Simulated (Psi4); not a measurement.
# CH6AlNO (SMILES [CH3][Al]([NH2])[OH]): OMP2/6-31G(d) (density fitting for correlation, spherical functions)

What is the energy change on altering one bond length of CH6AlNO at OMP2/6-31G* (density fitting for correlation, spherical functions)? 

The results are computed with Psi4 1.11.

1 further run of the same task is left out (set aside as unsound or not needed).

## (1) The molecule

CH6AlNO: 10 atoms, total charge 0, spin state singlet. SMILES: `[CH3][Al]([NH2])[OH]`. The shape is that of a PBE0-D4/def2-TZVP optimisation. This is one conformer, not always the lowest.

Bond lengths: C1–Al2 1.941 Å, Al2–N3 1.771 Å, Al2–O4 1.701 Å, C1–H5 1.094 Å, C1–H6 1.094 Å, C1–H7 1.093 Å, N3–H8 1.007 Å, N3–H9 1.006 Å, O4–H10 0.955 Å. Some angles: C1–Al2–N3 121.8°, C1–Al2–O4 118.1°, N3–Al2–O4 120.1°, Al2–C1–H5 111.0°, Al2–C1–H6 110.9°, Al2–C1–H7 112.4°, Al2–N3–H8 123.8°, Al2–N3–H9 126.3°, Al2–O4–H10 124.7°, H5–C1–H6 106.7°.

## (2) The energy at OMP2/6-31G(d) (density fitting for correlation, spherical functions)

Contents of run.py:

```python
import psi4

psi4.set_memory(2200000000)
psi4.set_num_threads(1)
psi4.set_output_file('ch6alno.out', False)

m = psi4.geometry("""
0 1
C     -1.256300     1.059400    -0.079900
Al     0.360100    -0.011800    -0.153900
N      0.497500    -1.553400     0.706800
O      1.665800     0.571500    -1.074400
H     -1.627800     1.276900    -1.085300
H     -1.064700     2.023600     0.399900
H     -2.058000     0.565600     0.474700
H     -0.239800    -1.950800     1.265800
H      1.301300    -2.159000     0.719500
H      2.504900     0.126700    -1.170100
units angstrom
symmetry c1
no_reorient
no_com
""")

psi4.set_options({
    'puream': True,
    'e_convergence': 1e-09,
    'd_convergence': 1e-08,
    'scf_type': 'pk',
    'num_frozen_docc': 8,
})

energy_value = psi4.energy("omp2/6-31G*")
print(f'total energy {energy_value:.8f} hartree = {energy_value * 27.211386:.5f} eV')
for k, v in sorted(psi4.core.scalar_variables().items()):
    print(f'{k:45s} {v:18.10f}')
```

Run with:

```console
$ python run.py
```

ch6alno.out:

```text
[...]
  Running in c1 symmetry.
[...]
  Nuclear repulsion =  157.806078875420610
[...]
  Multiplicity = 1
[...]
  Nalpha       = 20
  Nbeta        = 20
[...]
    Number of basis functions: 72
[...]
   @RHF iter   1:  -412.42889865007214   -1.14717e+00   9.85889e-03 ADIIS/DIIS
[...]
   @RHF iter  12:  -412.66377136280528   -1.93268e-12   2.10024e-09 DIIS
[...]
    Orbital Energies [Eh]
    ---------------------
    Doubly Occupied:
       1A    -58.430565     2A    -20.521304     3A    -15.516785
       4A    -11.180655     5A     -4.858653     6A     -3.174258
       7A     -3.172708     8A     -3.171127     9A     -1.283965
      10A     -1.097862    11A     -0.909811    12A     -0.664169
      13A     -0.631820    14A     -0.575520    15A     -0.531414
      16A     -0.529318    17A     -0.491343    18A     -0.479429
      19A     -0.420052    20A     -0.389707
[...]
  @RHF Final Energy:  -412.66377136280528
   => Energetics <=
    Nuclear Repulsion Energy =            157.8060788754206101
    One-Electron Energy =                -884.8787696642502851
    Two-Electron Energy =                 314.4089194260244540
    Total Energy =                       -412.6637713628052779
[...]
 Multipole Moments:
 ------------------------------------------------------------------------------------
     Multipole            Electronic (a.u.)      Nuclear  (a.u.)        Total (a.u.)
 ------------------------------------------------------------------------------------
 L = 1.  Multiply by 2.5417464519 to convert [e a0] to [Debye]
 Dipole X            :        -23.9376568           24.1285901            0.1909333
 Dipole Y            :         -0.3388455           -0.4078029           -0.7466484
 Dipole Z            :         10.8042574          -10.4373353            0.3669221
 Magnitude           :                                                    0.8535638
[...]
	Warning: cc_lambda option is changed to TRUE
	For this residual convergence, default PCG convergence is:     1.00e-07
[...]
	DF-MP2 Total Energy (a.u.)         :  -413.19104787935652
[...]
	DF-MP2 Total Energy (a.u.)         :  -413.19654533670911
[...]
	DF-OMP2 Total Energy (a.u.)        :  -413.19654533670831
[...]
```

Standard output:

```text
total energy -413.19654534 hartree = -11243.65069 eV
CURRENT CORRELATION ENERGY                         -0.5327739739
CURRENT ENERGY                                   -413.1965453367
CURRENT REFERENCE ENERGY                         -412.6637713628
DD SOLVATION ENERGY                                 0.0000000000
HF KINETIC ENERGY                                 412.6907996790
HF POTENTIAL ENERGY                              -825.3545710418
HF TOTAL ENERGY                                  -412.6637713628
HF VIRIAL RATIO                                     1.9999345071
MP2 CORRELATION ENERGY                             -0.5272765166
MP2 DOUBLES ENERGY                                 -0.5272765166
MP2 SINGLES ENERGY                                  0.0000000000
MP2 TOTAL ENERGY                                 -413.1910478794
NUCLEAR REPULSION ENERGY                          157.8060788754
OMP2 CORRELATION ENERGY                            -0.5327739739
OMP2 REFERENCE CORRECTION ENERGY                    0.0061273888
OMP2 TOTAL ENERGY                                -413.1965453367
ONE-ELECTRON ENERGY                              -884.8787696643
PCM POLARIZATION ENERGY                             0.0000000000
PE ENERGY                                           0.0000000000
SCF ITERATION ENERGY                             -412.6637713628
SCF ITERATIONS                                     12.0000000000
SCF TOTAL ENERGY                                 -412.6637713628
SCS(N)-MP2 CORRELATION ENERGY                     412.6637713628
SCS(N)-MP2 TOTAL ENERGY                             0.0000000000
SCS(N)-OMP2 CORRELATION ENERGY                    412.6637713628
SCS(N)-OMP2 TOTAL ENERGY                            0.0000000000
SCS-MP2 CORRELATION ENERGY                        412.6637713628
SCS-MP2 TOTAL ENERGY                                0.0000000000
SCS-OMP2 CORRELATION ENERGY                       412.6637713628
SCS-OMP2 TOTAL ENERGY                               0.0000000000
SOS-MP2 CORRELATION ENERGY                        412.6637713628
SOS-MP2 TOTAL ENERGY                                0.0000000000
SOS-OMP2 CORRELATION ENERGY                       412.6637713628
SOS-OMP2 TOTAL ENERGY                               0.0000000000
TWO-ELECTRON ENERGY                               314.4089194260
```

It took 16 s on 1 thread of Intel Xeon Platinum 8259CL at 2.50GHz (Skylake/Cascade Lake), shared host; peak memory 0.28 GiB.

## (3) The distorted shape, same level

Contents of job.inp:

```
memory 2200 MB

molecule mol {
  C     -0.959111     0.885407     0.724389
  Al     0.657289    -0.185793     0.650389
  N      0.794689    -1.727393     1.511089
  O      1.962989     0.397507    -0.270111
  H     -1.627800     1.276900    -1.085300
  H     -0.767511     1.849607     1.204189
  H     -1.760811     0.391607     1.278989
  H      0.057389    -2.124793     2.070089
  H      1.598489    -2.332993     1.523789
  H      2.802089    -0.047293    -0.365811
  symmetry c1
}

set globals {
  basis 6-31G*
  reference rhf
  puream true
  e_convergence 1e-09
  d_convergence 1e-08
  scf_type pk
  num_frozen_docc 8
}

E = energy('omp2')
```

Run with:

```console
$ psi4 job.inp job.out -n 1
```

job.out:

```text
[...]
  Running in c1 symmetry.
[...]
  Nuclear repulsion =  155.451656528048062
[...]
  Multiplicity = 1
[...]
  Nalpha       = 20
  Nbeta        = 20
[...]
    Number of basis functions: 72
[...]
   @RHF iter   1:  -412.23439568230771   -1.30427e+00   1.01610e-02 ADIIS/DIIS
[...]
   @RHF iter  13:  -412.52299309588631   -5.68434e-13   2.05011e-09 DIIS
[...]
    Orbital Energies [Eh]
    ---------------------
    Doubly Occupied:
       1A    -58.444558     2A    -20.524266     3A    -15.525377
       4A    -11.258384     5A     -4.871739     6A     -3.187531
       7A     -3.185929     8A     -3.184424     9A     -1.286746
      10A     -1.106018    11A     -0.893913    12A     -0.667569
      13A     -0.639827    14A     -0.583484    15A     -0.557288
      16A     -0.494665    17A     -0.483704    18A     -0.460518
      19A     -0.398656    20A     -0.359463
[...]
  @RHF Final Energy:  -412.52299309588631
   => Energetics <=
    Nuclear Repulsion Energy =            155.4516565280480620
    One-Electron Energy =                -879.7211799734888018
    Two-Electron Energy =                 311.7465303495544617
    Total Energy =                       -412.5229930958863065
[...]
 Multipole Moments:
 ------------------------------------------------------------------------------------
     Multipole            Electronic (a.u.)      Nuclear  (a.u.)        Total (a.u.)
 ------------------------------------------------------------------------------------
 L = 1.  Multiply by 2.5417464519 to convert [e a0] to [Debye]
 Dipole X            :          3.7743071           -3.3920872            0.3822198
 Dipole Y            :         -0.9574023            0.0816163           -0.8757861
 Dipole Z            :          0.1707867            0.7374327            0.9082195
 Magnitude           :                                                    1.3183155
[...]
	Warning: cc_lambda option is changed to TRUE
	For this residual convergence, default PCG convergence is:     1.00e-07
[...]
	DF-MP2 Total Energy (a.u.)         :  -413.06054322219006
[...]
	DF-MP2 Total Energy (a.u.)         :  -413.06906515118681
[...]
	DF-OMP2 Total Energy (a.u.)        :  -413.06906515119175
[...]
```

It took 17 s on 1 thread of Intel Xeon Platinum 8259CL at 2.50GHz (Skylake/Cascade Lake), shared host; peak memory 0.28 GiB.

## (4) Results

Level: OMP2/6-31G* (density fitting for correlation, spherical functions), 8 core orbitals frozen.

| quantity | value |
| --- | --- |
| first shape: total energy | -413.19655 Eh |
| first shape: HOMO energy (Hartree–Fock orbitals) | -10.60 eV |
| first shape: LUMO energy (Hartree–Fock orbitals) | 3.42 eV |
| first shape: HOMO–LUMO gap (Hartree–Fock orbitals) | 14.03 eV |
| first shape: correlation energy (8 core orbitals frozen) | -532.8 mEh |
| distorted shape: total energy | -413.06907 Eh |
| distorted shape: HOMO energy (Hartree–Fock orbitals) | -9.78 eV |
| distorted shape: LUMO energy (Hartree–Fock orbitals) | 1.95 eV |
| distorted shape: HOMO–LUMO gap (Hartree–Fock orbitals) | 11.73 eV |
| distorted shape: correlation energy (8 core orbitals frozen) | -546.1 mEh |
| energy change with the C1–H5 bond stretched from 1.094 to 1.969 Å | 3.469 eV |

With the C1–H5 bond stretched from 1.094 to 1.969 Å the energy rises by 3.47 eV (335 kJ/mol). The first shape isn't relaxed at this level, so the change isn't measured from a minimum.
